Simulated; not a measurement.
This script makes vertical energies of changing the electron count of CH₇GeNOSi, SMILES O=[CH][GeH2][NH][SiH3] with the DFT code, driven from Python.

Script `run_ip.py`:
```python
"""Vertical ionisation energy of CH7GeNOSi."""

import dft as az

BASIS_SET = "def2-TZVP"
METHOD = "MP2"


def energy_of(molecule, charge=0, unpaired=0):
    calc = (
        molecule.calculation()
        .basis(gaussian=BASIS_SET)  # the orbital basis, by name
        .correlation(METHOD)  # correlation on top of the mean field
    )
    if charge:
        calc = calc.charge(charge)
    if unpaired:
        calc = calc.spin("collinear", total=unpaired)
    report = calc.run(threads=1).report
    if report["published_state_doubts"]:
        print("  doubts:", report["published_state_doubts"])
    return report["free_energy_ev"]

molecule = (
    az.Crystal.molecule()
    .atom("O", (-2.3514, -1.0031, -0.7742))
    .atom("C", (-1.7357, -0.9016, 0.2734))
    .atom("Ge", (-0.809, 0.7291, 0.6891))
    .atom("N", (0.4705, 1.0905, -0.6211))
    .atom("Si", (1.7535, -0.1504, -0.477))
    .atom("H", (-1.709, -1.7323, 0.9697))
    .atom("H", (-0.1244, 0.6021, 2.0744))
    .atom("H", (-1.8322, 1.8921, 0.7352))
    .atom("H", (0.0081, 0.9444, -1.546))
    .atom("H", (2.3787, -0.0648, 0.8516))
    .atom("H", (2.7748, 0.0841, -1.5083))
    .atom("H", (1.1762, -1.49, -0.6668))
)

# total-energy differences at one geometry
parent = energy_of(molecule, 0, 0)
cation = energy_of(molecule, 1, 1)
print(f"E(N)   = {parent:.5f} eV")
print(f"E(N-1) = {cation:.5f} eV  (1 unpaired)")
print(f"vertical ionisation energy {cation - parent:.3f} eV")
```

What does it cost to change the electron count at this fixed geometry?

At this unrelaxed geometry removing an electron costs 10.05 eV.

The run itself:

Output of `python run_ip.py`:
```text
E(N)   = -69024.15063 eV
E(N-1) = -69014.10434 eV  (1 unpaired)
vertical ionisation energy 10.046 eV
```

What to keep in mind:
- Total energies depend on the basis set; only differences at equal settings carry meaning.
- The geometry is a force-field or estimated start, not a minimum of this method, and the basis set is short of its limit. All parts are taken at fixed geometry, without zero-point energy. At an unrelaxed start these energies can be a whole eV from those at the minimum, and a small affinity can change sign.
- Finished in 78 s on 1 thread of Arm Neoverse V2, on a shared host, peak memory 0.75 GiB.
